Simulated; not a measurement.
# Y3Ge4Os: a trial structure relaxed

Where does this trial cell of Y3Ge4Os go when cell and atoms are let free?

Method: DFT PBE, scalar-relativistic, plane waves, PAW.

**1. The starting structure**

The structure is cubic, space group Im-3m (No. 229). Conventional cell: a = 7.283 Å, b = 7.283 Å, c = 7.283 Å, α = 90.00°, β = 90.00°, γ = 90.00°. Y (site symmetry 4/mmm) has 8 Ge at 3.15 Å in its first shell of neighbours. Around Ge (site symmetry -3m) lie 6 Y at 3.15 Å and 2 Os at 3.15 Å. Os (site symmetry m-3m) is surrounded by 8 Ge at 3.15 Å.

Structure file:

```
Y Ge Os
1.0
    -3.64135    3.64135    3.64135
     3.64135   -3.64135    3.64135
     3.64135    3.64135   -3.64135
Y Ge Os
3 4 1
Cartesian
  0.0000 0.0000 3.6413
  0.0000 3.6413 0.0000
  3.6413 0.0000 0.0000
  1.8207 1.8207 1.8207
  1.8207 1.8207 -1.8207
  1.8207 -1.8207 1.8207
  -1.8207 1.8207 1.8207
  0.0000 0.0000 0.0000
```

Recipe of the guess: ordered mixture on the second sites of caesium chloride (Im-3m, No. 229). Its size is a rough estimate.

**2. The guess as it stands, on a coarse mesh**

File input.yaml:

```yaml
crystal:
  lattice:
    - [-3.64134815, 3.64134815, 3.64134815]
    - [3.64134815, -3.64134815, 3.64134815]
    - [3.64134815, 3.64134815, -3.64134815]
  atoms:
    - { symbol: "Y", position: [0.5, 0.5, 0.0] }
    - { symbol: "Y", position: [0.5, 0.0, 0.5] }
    - { symbol: "Y", position: [0.0, 0.5, 0.5] }
    - { symbol: Ge, position: [0.5, 0.5, 0.5] }
    - { symbol: Ge, position: [0.0, 0.0, 0.5] }
    - { symbol: Ge, position: [0.0, 0.5, 0.0] }
    - { symbol: Ge, position: [0.5, 0.0, 0.0] }
    - { symbol: Os, position: [0.0, 0.0, 0.0] }
basis:
  ecutwfc: 420
kpoints:
  mp_grid: { grid: [4, 4, 4] }
hamiltonian:
  xc: pbe
scf:
  occupations: { method: gaussian, width: 0.1 }
  lower_state_search: "off"
output:
  forces: true
  stress: true
  eigenvalues: true
```

Launch:

```bash
> dft run input.yaml --threads 1 --pin off --max-ram 2560MiB --backend cpu --events-out ev --progress --plain --runs-dir out
```

The log of the run, shortened:

```text
[...]
SCF converged after 7 iterations
Free energy (F): -40110.921960 eV
[...]
E sigma→0 (E₀):  -40110.892245 eV
Entropy (-TS):   -0.059429 eV (-7.429 meV/atom)
Fermi energy:    10.503549 eV
[...]
--- Forces (eV/Å), atoms counted from 1 ---
  atom   1  Y      0.00000000     0.00000000    -0.00000000
  atom   2  Y      0.00000000     0.00000000    -0.00000000
  atom   3  Y      0.00000000    -0.00000000    -0.00000000
  atom   4  Ge     0.00000000    -0.00000000     0.00000000
  atom   5  Ge     0.00000000    -0.00000000    -0.00000000
  atom   6  Ge     0.00000000    -0.00000000     0.00000000
  atom   7  Ge     0.00000000    -0.00000000    -0.00000000
  atom   8  Os     0.00000000    -0.00000000    -0.00000000
[...]
--- Stress (GPa, compression-positive) ---
       -9.837322      -0.000000       0.000000
       -0.000000      -9.837322       0.000000
        0.000000      -0.000000      -9.837322
  P = ⅓ Tr σ = -9.8373 GPa (-98.373 kbar)
--- Band table (eV; the first three rows and the last of 8) ---
[...]
```

Run time: 12 s. Hardware: 1 thread of Intel Xeon at 2.50GHz (Skylake/Cascade Lake), shared host; peak memory 0.52 GiB.

The probe gives pressure -9.8 GPa, largest force 0.00 eV/Å, gap on this mesh none (metal). A guess like this is first relaxed loosely on the coarse mesh.

**3. A loose first relaxation**

input.yaml, as its differences from that of step 2:

```diff
@@ -27 +27,6 @@
   eigenvalues: true
+relax:
+  adjacent_minimum: "off"
+  f_tol: 0.04
+  max_steps: 70
+  cell: { stress_tol: 0.4 }
```

Launch:

```bash
> dft run input.yaml --threads 1 --pin off --max-ram 2560MiB --backend cpu --events-out ev --progress --plain --runs-dir out
```

The log of the run:

```text
Warning: RAYON_NUM_THREADS=1 ignored (pool sized by the plan → 1); use --threads N
Engine: dft, x86_64-unknown-linux-gnu
Pseudopotentials: kind: paw
Pseudopotential: Y, paw, valence charge 11, recommended cutoff 420 eV (normal), Y.paw
Pseudopotential: Ge, paw, valence charge 14, recommended cutoff 420 eV (normal), Ge.paw
Pseudopotential: Os, paw, valence charge 16, recommended cutoff 420 eV (normal), Os.paw
Functional definition: PBE
  parameter kappa = 0.804
  parameter beta = 0.06672455060314922
  exchange = pbe_x(kappa = kappa, mu = beta*pi^2/3)
  correlation = pbe_c(beta = beta)
Crystal: 8 atoms, lattice volume = 193.129 Å³
Basis set: ecut = 420 eV, 3805 PW (Γ), exchange–correlation on 90×90×90 points (8 copies of the dense FFT grid, shifted against one another)
Bands: 63, of which v1, the nominal top of the filled ones, is band 53 counted from 1 (52 counted from 0)
Symmetry: 48 space group operations
Space group: Im-3m (ITA 229), of the structure as read, at distance tolerance 5.8e-5 Å
k-points: 8 of 64
Non-local potential: Y, projectors of the file, l = 0: 3, l = 1: 2, l = 2: 2, l = 3: 1
Non-local potential: Ge, projectors of the file, l = 0: 2, l = 1: 2, l = 2: 3, l = 3: 1
Non-local potential: Os, projectors of the file, l = 0: 3, l = 1: 2, l = 2: 2, l = 3: 1
PAW form: soft (Blöchl's): semilocal exchange-correlation on the pseudo side does not see the compensation charge
PAW one-centre angular grid: Y, 590 points (default); XC on 64 Gauss nodes
PAW one-centre angular grid: Ge, 590 points (default); XC on 64 Gauss nodes
PAW one-centre angular grid: Os, 590 points (default); XC on 64 Gauss nodes
Initial density: superposition of atomic densities (neutral atoms: chi_scale 0, normalization atom), corrected by the library's trained network
Initial wavefunctions: pseudopotential atomic-orbital guess
Functional: x = pbe(κ = 0.804, μ = 0.2195149727645171), c = pbe(β = 0.06672455060314922)
SCF iter   1: F=—  HF=-40110.926822 eV  |F-HF|=—  |Δ(HF+E_count)|=         —  Δρ=4.39e-3  dr2=1.27e-1  ethr=1.77e-3  ⟨swp⟩=5.9  Hψ=1644  notcnv=0
preconditioner: auto → Kerker (q_TF=auto, 2.465 Å⁻¹)  [metal: Δε(μ)=0.082 eV  Ē_g=17.982 eV  σ=0.100 eV  W_gap=0.38  n_scr=54 (ndim 8)  ℏωp=25.5 eV  f_vac=0.000  D(μ)=10.09/eV (n_scr^D=86)]
SCF iter   2: F=—  HF=-40110.924085 eV  |F-HF|=—  |Δ(HF+E_count)|=   2.74e-3  Δρ=2.31e-3  dr2=3.22e-2  ethr=1.21e-4  ⟨swp⟩=1.0  Hψ=584  notcnv=0
SCF iter   3: F=—  HF=-40110.921817 eV  |F-HF|=—  |Δ(HF+E_count)|=   2.27e-3  Δρ=5.05e-4  dr2=6.12e-4  ethr=3.07e-5  ⟨swp⟩=2.0  Hψ=509  notcnv=0
SCF iter   4: F=—  HF=-40110.921883 eV  |F-HF|=—  |Δ(HF+E_count)|=   6.56e-5  Δρ=1.80e-4  dr2=4.89e-5  ethr=5.83e-7  ⟨swp⟩=2.0  Hψ=840  notcnv=0
SCF iter   5: F=—  HF=-40110.921958 eV  |F-HF|=—  |Δ(HF+E_count)|=   7.54e-5  Δρ=7.39e-5  dr2=6.76e-6  ethr=4.66e-8  ⟨swp⟩=2.0  Hψ=825  notcnv=0
SCF iter   6: F=—  HF=-40110.921960 eV  |F-HF|=—  |Δ(HF+E_count)|=   1.54e-6  Δρ=1.56e-5  dr2=8.65e-7  ethr=6.44e-9  ⟨swp⟩=2.0  Hψ=578  notcnv=0
SCF iter   7: F=-40110.921960 eV  HF=-40110.921960 eV  |F-HF|=1.41e-8  |Δ(HF+E_count)|=   6.78e-9  Δρ=3.66e-6  dr2=3.71e-8  ethr=9.52e-11  ⟨swp⟩=7.9  Hψ=1808  notcnv=0
SCF 1 converged in 7 iterations: F = -40110.921960 eV  dr2 = 3.71e-8
relax step   1: F+E_penalty+E_count = -40110.92195982 eV  Δ(F+E_penalty+E_count) = +0.000e0 eV  max|allowed force component| = 1.309e-29 eV/Å  Δτ_max = 0.0000 Å  P = -9.837 GPa  Ω = 193.129 Å³  (7 SCF iters, dr2 threshold 1.00e-7 eV, accepted)
Crystal: 8 atoms, lattice volume = 166.238 Å³
Basis set: ecut = 420 eV, 3319 PW (Γ), exchange–correlation on 90×90×90 points (8 copies of the dense FFT grid, shifted against one another)
Initial density: handed on by an earlier stage of this run
Initial wavefunctions: those handed on with the density
SCF iter   1: F=—  HF=-40112.288662 eV  |F-HF|=—  |Δ(HF+E_count)|=         —  Δρ=3.54e-2  dr2=6.94e0  ethr=3.10e-3  ⟨swp⟩=7.8  Hψ=1732  notcnv=0
preconditioner: auto → Kerker (q_TF=auto, 2.527 Å⁻¹)  [metal: Δε(μ)=0.009 eV  Ē_g=18.105 eV  σ=0.100 eV  W_gap=0.05  n_scr=42 (ndim 8)  ℏωp=27.5 eV  f_vac=0.000  D(μ)=16.21/eV (n_scr^D=200)]
SCF iter   2: F=—  HF=-40112.007971 eV  |F-HF|=—  |Δ(HF+E_count)|=   2.81e-1  Δρ=1.47e-2  dr2=1.30e0  ethr=3.10e-3  ⟨swp⟩=1.0  Hψ=584  notcnv=0
SCF iter   3: F=—  HF=-40111.934792 eV  |F-HF|=—  |Δ(HF+E_count)|=   7.32e-2  Δρ=3.01e-3  dr2=1.99e-2  ethr=1.24e-3  ⟨swp⟩=1.9  Hψ=502  notcnv=0  defer=5
SCF iter   4: F=—  HF=-40111.931880 eV  |F-HF|=—  |Δ(HF+E_count)|=   2.91e-3  Δρ=8.14e-4  dr2=1.13e-3  ethr=1.90e-5  ⟨swp⟩=2.1  Hψ=847  notcnv=0  defer=14
SCF iter   5: F=—  HF=-40111.930843 eV  |F-HF|=—  |Δ(HF+E_count)|=   1.04e-3  Δρ=3.67e-4  dr2=1.15e-4  ethr=1.08e-6  ⟨swp⟩=2.0  Hψ=848  notcnv=0  defer=16
SCF iter   6: F=—  HF=-40111.930963 eV  |F-HF|=—  |Δ(HF+E_count)|=   1.20e-4  Δρ=1.38e-4  dr2=2.46e-5  ethr=1.10e-7  ⟨swp⟩=2.0  Hψ=683  notcnv=0  defer=26
SCF iter   7: F=—  HF=-40111.930966 eV  |F-HF|=—  |Δ(HF+E_count)|=   2.90e-6  Δρ=2.61e-5  dr2=1.31e-6  ethr=2.34e-8  ⟨swp⟩=2.2  Hψ=621  notcnv=0  defer=26
SCF iter   8: F=-40111.930966 eV  HF=-40111.930966 eV  |F-HF|=1.24e-8  |Δ(HF+E_count)|=   4.68e-8  Δρ=3.50e-6  dr2=2.81e-8  ethr=7.62e-10  ⟨swp⟩=10.0  Hψ=1998  notcnv=0
the search or the solves at the SCF's close seem to have found levels that the self-consistency loop had missed (the run counts 1). By its estimate they hold under 1e-12 electrons; where the run keeps them, the occupations were computed again with them
SCF 2 converged in 8 iterations: F = -40111.930966 eV  dr2 = 2.81e-8
relax step   2: F+E_penalty+E_count = -40111.93096631 eV  Δ(F+E_penalty+E_count) = -1.009e0 eV  max|allowed force component| = 8.686e-30 eV/Å  Δτ_max = 0.0000 Å  P = -0.848 GPa  Ω = 166.238 Å³  energy of the carried Pulay correction = +3.212e-3 eV  (8 SCF iters, dr2 threshold 8.00e-7 eV, accepted)
Crystal: 8 atoms, lattice volume = 164.084 Å³
Basis set: ecut = 420 eV, 3151 PW (Γ), exchange–correlation on 90×90×90 points (8 copies of the dense FFT grid, shifted against one another)
iter 1 solved again at ethr=5.03e-5 eV; its pass at ethr=3.10e-3 eV (dr2=5.29e-2 eV) is discarded
SCF iter   1: F=—  HF=-40111.938109 eV  |F-HF|=—  |Δ(HF+E_count)|=         —  Δρ=3.11e-3  dr2=5.27e-2  ethr=5.03e-5  ⟨swp⟩=1.2  Hψ=2098  notcnv=0
preconditioner: auto → Kerker (q_TF=auto, 2.533 Å⁻¹)  [metal: Δε(μ)=0.030 eV  Ē_g=18.225 eV  σ=0.100 eV  W_gap=0.17  n_scr=42 (ndim 8)  ℏωp=27.7 eV  f_vac=0.000  D(μ)=11.91/eV (n_scr^D=134)]
SCF iter   2: F=—  HF=-40111.935955 eV  |F-HF|=—  |Δ(HF+E_count)|=   2.15e-3  Δρ=1.49e-3  dr2=1.30e-2  ethr=5.02e-5  ⟨swp⟩=1.0  Hψ=504  notcnv=0
SCF iter   3: F=—  HF=-40111.935174 eV  |F-HF|=—  |Δ(HF+E_count)|=   7.81e-4  Δρ=2.11e-4  dr2=1.29e-4  ethr=1.24e-5  ⟨swp⟩=1.2  Hψ=509  notcnv=0
SCF iter   4: F=—  HF=-40111.935284 eV  |F-HF|=—  |Δ(HF+E_count)|=   1.11e-4  Δρ=7.31e-5  dr2=8.84e-6  ethr=1.22e-7  ⟨swp⟩=2.0  Hψ=864  notcnv=0
SCF iter   5: F=—  HF=-40111.935278 eV  |F-HF|=—  |Δ(HF+E_count)|=   6.02e-6  Δρ=2.76e-5  dr2=1.18e-6  ethr=8.42e-9  ⟨swp⟩=2.0  Hψ=868  notcnv=0
SCF iter   6: F=-40111.935278 eV  HF=-40111.935278 eV  |F-HF|=7.58e-8  |Δ(HF+E_count)|=   6.45e-8  Δρ=5.91e-6  dr2=1.02e-7  ethr=7.62e-10  ⟨swp⟩=5.5  Hψ=1703  notcnv=0
SCF 3 converged in 6 iterations: F = -40111.935278 eV  dr2 = 1.02e-7
relax step   3: F+E_penalty+E_count = -40111.93527796 eV  Δ(F+E_penalty+E_count) = -4.312e-3 eV  max|allowed force component| = 4.533e-29 eV/Å  Δτ_max = 0.0000 Å  P = +0.261 GPa  Ω = 164.084 Å³  energy of the carried Pulay correction = +3.491e-3 eV  (6 SCF iters, dr2 threshold 8.00e-7 eV, accepted)
Basis set: ecut = 420 eV, 3151 PW (Γ), exchange–correlation on 80×80×80 points (8 copies of the dense FFT grid, shifted against one another)
Initial wavefunctions: pseudopotential atomic-orbital guess (no wavefunctions were taken with the density)
iter 1 solved again at ethr=7.33e-8 eV; its pass at ethr=3.10e-3 eV (dr2=7.69e-5 eV) is discarded
SCF iter   1: F=—  HF=-40111.931197 eV  |F-HF|=—  |Δ(HF+E_count)|=         —  Δρ=1.52e-4  dr2=5.79e-6  ethr=7.33e-8  ⟨swp⟩=3.0  Hψ=2816  notcnv=0
preconditioner: auto → Kerker (q_TF=auto, 2.533 Å⁻¹)  [metal: Δε(μ)=0.015 eV  Ē_g=18.239 eV  σ=0.100 eV  W_gap=0.09  n_scr=42 (ndim 8)  ℏωp=27.7 eV  f_vac=0.000  D(μ)=11.02/eV (n_scr^D=134)]
SCF iter   2: F=—  HF=-40111.931164 eV  |F-HF|=—  |Δ(HF+E_count)|=   3.27e-5  Δρ=9.79e-5  dr2=4.53e-6  ethr=5.51e-9  ⟨swp⟩=2.0  Hψ=924  notcnv=0
SCF iter   3: F=—  HF=-40111.931166 eV  |F-HF|=—  |Δ(HF+E_count)|=   1.88e-6  Δρ=3.51e-5  dr2=6.38e-7  ethr=4.32e-9  ⟨swp⟩=2.0  Hψ=828  notcnv=0
SCF iter   4: F=—  HF=-40111.931166 eV  |F-HF|=—  |Δ(HF+E_count)|=   1.03e-7  Δρ=4.93e-6  dr2=2.09e-8  ethr=6.07e-10  ⟨swp⟩=2.0  Hψ=923  notcnv=0
iter 5 did not close the SCF: its close was put off for the readings that it lacked (scf_convergence_deferred on its scf_iter line)
SCF iter   5: F=-40111.931166 eV  HF=-40111.931166 eV  |F-HF|=2.69e-10  |Δ(HF+E_count)|=   1.30e-8  Δρ=7.08e-7  dr2=7.45e-10  ethr=1.99e-11  ⟨swp⟩=2.0  Hψ=915  notcnv=0
SCF iter   6: F=-40111.931166 eV  HF=-40111.931166 eV  |F-HF|=4.37e-11  |Δ(HF+E_count)|=  9.46e-11  Δρ=2.06e-7  dr2=8.47e-11  ethr=1.00e-12  ⟨swp⟩=2.4  Hψ=1400  notcnv=0
SCF 4 converged in 6 iterations: F = -40111.931166 eV  dr2 = 8.47e-11
relax step   4: F+E_penalty+E_count = -40111.93116616 eV  Δ(F+E_penalty+E_count) = +4.112e-3 eV  max|allowed force component| = 8.044e-29 eV/Å  Δτ_max = 0.0000 Å  P = +0.265 GPa  Ω = 164.084 Å³  stress off target by 2.65e-1 GPa  SCF on the basis re-selected at this cell (its energy is not comparable with the rows above)  (6 SCF iters)
basis re-selected at this cell: Δ(F+E_penalty+E_count) = +4.112e-3 eV, ΔP = +0.004 GPa vs the last step (what re-selecting the basis moved, of the pressure what is left beyond the Pulay correction that the steps carried, after the strain that the cell walked since its last selection, with what the two solves' SCF thresholds leave and, on support functions, any second-order correction that the steps lacked; it is no measure of the basis error at this ecutwfc). The dense FFT grid was sized anew with the basis: this SCF ran on 40×40×40 points, the steps before it on 45×45×45, so part of this shift can come from that change (see relax.cell in the input reference). This SCF's stress stands 2.65e-1 GPa from its target on what of the cell is left free (relax.cell.stress_tol is 4.00e-1 GPa) and its largest allowed force component is 8.04e-29 eV/Å (relax.f_tol is 4.00e-2 eV/Å): within both
SCF converged after 6 iterations
Free energy (F): -40111.931166 eV
Harris-Foulkes:  -40111.931166 eV  (|F-HF|=4.37e-11)
Internal energy: -40111.876075 eV  (E = F + TS)
E sigma→0 (E₀):  -40111.903621 eV
Entropy (-TS):   -0.055091 eV (-6.886 meV/atom)
Fermi energy:    12.854344 eV
--- Per-component energies (eV) ---
  E_band       = -819.393673
  E_kinetic    = 1932.268578
  E_local      = -11490.004334  (includes V_loc(G=0)·N_el)
  E_nonlocal   = 1815.039736
  E_hartree    = 4838.882115
  E_xc         = -1092.824459
  E_vxc        = -1144.679328  (∫ρ·V_xc dr)
  E_paw        = -25561.149362  (= ΣΔE_a)
  E_vpaw       = -1609.783740  (= ΣTr[D̂ρ^β])
  E_aug_tail   = 0.001080  (compensation charges beyond the density's cutoff)
  E_ewald      = -10554.089429
  E_smearing   = -0.055091  (= −TS)
  E_closure    = -0.000000  (closes the sum)
  Σ components = -40111.931166   (vs F -40111.931166, Δ=0.00e0)
--- Forces (eV/Å), atoms counted from 1 ---
  atom   1  Y      0.00000000    -0.00000000     0.00000000
  atom   2  Y      0.00000000     0.00000000     0.00000000
  atom   3  Y      0.00000000    -0.00000000    -0.00000000
  atom   4  Ge     0.00000000     0.00000000     0.00000000
  atom   5  Ge     0.00000000     0.00000000    -0.00000000
  atom   6  Ge     0.00000000    -0.00000000     0.00000000
  atom   7  Ge     0.00000000    -0.00000000    -0.00000000
  atom   8  Os    -0.00000000     0.00000000     0.00000000
  max |Σ_I F_I| component: 4.92e-28 eV/Å
--- Stress (GPa, compression-positive) ---
        0.264910       0.000000       0.000000
        0.000000       0.264910       0.000000
        0.000000       0.000000       0.264910
  P = ⅓ Tr σ = 0.2649 GPa (2.649 kbar)
--- Band table (eV; the first three rows and the last of 8) ---
  k-point 0: bands = ["-72.0185", "-31.4579", "-31.4579", "-31.4579", "-29.3925", "-29.3347", "-29.3347", "-11.2847", "-11.2847", "-11.2797", "-11.2764", "-11.2764", "-11.2764", "-11.2757", "-11.2757", "-11.2740", "-11.2740", "-11.2740", "-11.2668", "-11.2668", "-11.2668", "-11.2610", "-11.2610", "-11.2610", "-11.2369", "-11.2369", "-11.2369", "-9.7019", "-9.7019", "-9.7019", "-9.4429", "-9.4429", "-9.4429", "-9.2233", "-9.2233", "-9.2233", "2.4113", "4.8474", "4.8474", "4.8474", "10.3807", "10.3807", "10.3807", "10.7299", "10.7299", "10.7299", "11.2188", "11.2188", "11.2428", "12.3144", "12.3144", "12.6902", "12.6902", "12.6902", "14.8286", "14.8286", "14.8286", "15.4060", "15.4060", "15.4060", "16.4159", "16.4159", "16.4303"]
  k-point 1: bands = ["-72.0185", "-31.4580", "-31.4579", "-31.4579", "-29.3849", "-29.3419", "-29.3347", "-11.2951", "-11.2899", "-11.2823", "-11.2807", "-11.2807", "-11.2800", "-11.2775", "-11.2771", "-11.2740", "-11.2740", "-11.2716", "-11.2698", "-11.2675", "-11.2670", "-11.2636", "-11.2594", "-11.2592", "-11.2438", "-11.2405", "-11.2397", "-9.6967", "-9.6322", "-9.6277", "-9.4505", "-9.4349", "-9.4328", "-9.2917", "-9.2818", "-9.2192", "2.8349", "4.6906", "4.9353", "4.9910", "9.3443", "9.7925", "9.8985", "10.2615", "10.6398", "10.6867", "11.2648", "11.3501", "12.2296", "12.5202", "12.6229", "12.7092", "12.7689", "13.2427", "13.8363", "14.1096", "14.1256", "14.2915", "14.9500", "15.7077", "15.7785", "15.9496", "16.6785"]
  k-point 2: bands = ["-72.0185", "-31.4581", "-31.4580", "-31.4579", "-29.3725", "-29.3539", "-29.3348", "-11.3089", "-11.2979", "-11.2874", "-11.2865", "-11.2850", "-11.2810", "-11.2803", "-11.2769", "-11.2730", "-11.2727", "-11.2691", "-11.2683", "-11.2682", "-11.2671", "-11.2594", "-11.2581", "-11.2560", "-11.2556", "-11.2453", "-11.2435", "-9.6917", "-9.5015", "-9.4772", "-9.4686", "-9.4508", "-9.4284", "-9.4269", "-9.3712", "-9.2151", "3.8564", "3.8597", "5.0277", "5.1471", "9.0053", "9.3315", "9.9176", "10.1479", "10.3723", "10.5461", "10.9108", "11.0554", "12.2088", "12.5858", "12.8144", "12.8675", "12.9738", "13.1041", "13.2675", "13.7593", "13.8392", "14.4133", "14.9333", "15.9705", "16.1018", "16.2294", "16.2473"]
  k-point 7: bands = ["-72.0185", "-31.4580", "-31.4580", "-31.4580", "-29.3721", "-29.3721", "-29.3166", "-11.3184", "-11.3184", "-11.3184", "-11.2942", "-11.2942", "-11.2942", "-11.2799", "-11.2799", "-11.2799", "-11.2751", "-11.2751", "-11.2751", "-11.2676", "-11.2676", "-11.2614", "-11.2540", "-11.2540", "-11.2540", "-11.2362", "-11.2362", "-9.7053", "-9.7053", "-9.7053", "-9.3919", "-9.3919", "-9.3919", "-9.2015", "-9.2015", "-9.2015", "4.6109", "4.6109", "4.6109", "6.9549", "7.1320", "7.9177", "7.9177", "9.0530", "9.0530", "9.0530", "11.8702", "11.8702", "11.9344", "11.9344", "11.9344", "12.9806", "12.9806", "12.9806", "13.1509", "16.1073", "16.1073", "16.1073", "16.4777", "16.4777", "17.0428", "17.0428", "17.0428"]
--- Relaxed structure (3 steps of the walk, 3 accepted, 1 SCFs on fresh bases) ---
  F+E_penalty+E_count = -40111.93116616 eV   max|allowed force component| = 8.044e-29 eV/Å   (the final SCF, on the basis selected at the relaxed cell)
  cell:  # Å, volume = 164.0841 Å³
    - [-3.448806272213076, 3.448806272213076, 3.448806272213076]
    - [3.448806272213076, -3.448806272213076, 3.448806272213076]
    - [3.448806272213076, 3.448806272213076, -3.448806272213076]
  atoms:
    - { symbol: Y, position: [0.49999999999999994, 0.49999999999999994, -1.0275454894128137e-34] }
    - { symbol: Y, position: [0.49999999999999994, 1.0575448008703747e-34, 0.49999999999999994] }
    - { symbol: Y, position: [2.772897695965256e-34, 0.49999999999999994, 0.49999999999999994] }
    - { symbol: Ge, position: [0.49999999999999994, 0.49999999999999994, 0.49999999999999994] }
    - { symbol: Ge, position: [0.0, 0.0, 0.49999999999999994] }
    - { symbol: Ge, position: [0.0, 0.49999999999999994, 0.0] }
    - { symbol: Ge, position: [0.49999999999999994, 0.0, 0.0] }
    - { symbol: Os, position: [-1.0536794074713383e-35, -1.4944341922906983e-35, -1.7216983782156795e-35] }
```

Wall time 46 s (1 thread of Intel Xeon at 2.50GHz (Skylake/Cascade Lake), shared host); peak memory 0.54 GiB.

The steps of the relaxation:

```
step  energy from step 1 (eV/cell)  largest force component (eV/Å)  pressure (GPa)  volume (Å³)
   1                        0.0000                          0.0000           -9.84       193.13
   2                       -1.0090                          0.0000           -0.85       166.24
   3                       -1.0133                          0.0000            0.26       164.08
   4                       -1.0092                          0.0000            0.26       164.08
```

Step 1 is the start. Step 4 repeats the geometry before it on a plane-wave basis chosen anew for that cell, so its energy need not be comparable with the rows above.

Lengths and angles in the start's conventional setting:

|  | before | after | change |
| --- | --- | --- | --- |
| a (Å) | 7.283 | 6.898 | -5.3 % |
| b (Å) | 7.283 | 6.898 | -5.3 % |
| c (Å) | 7.283 | 6.898 | -5.3 % |
| volume (Å³/atom) | 24.14 | 20.51 | -15.0 % |
| shortest distance (Å) | 3.154 | 2.987 | -5.3 % |
| space group (0.01 Å) | Im-3m | Im-3m | same |

Forces and stress were held to the start's 48 operations: a distortion of lower symmetry was not tested.

[end of part 1 of 2]
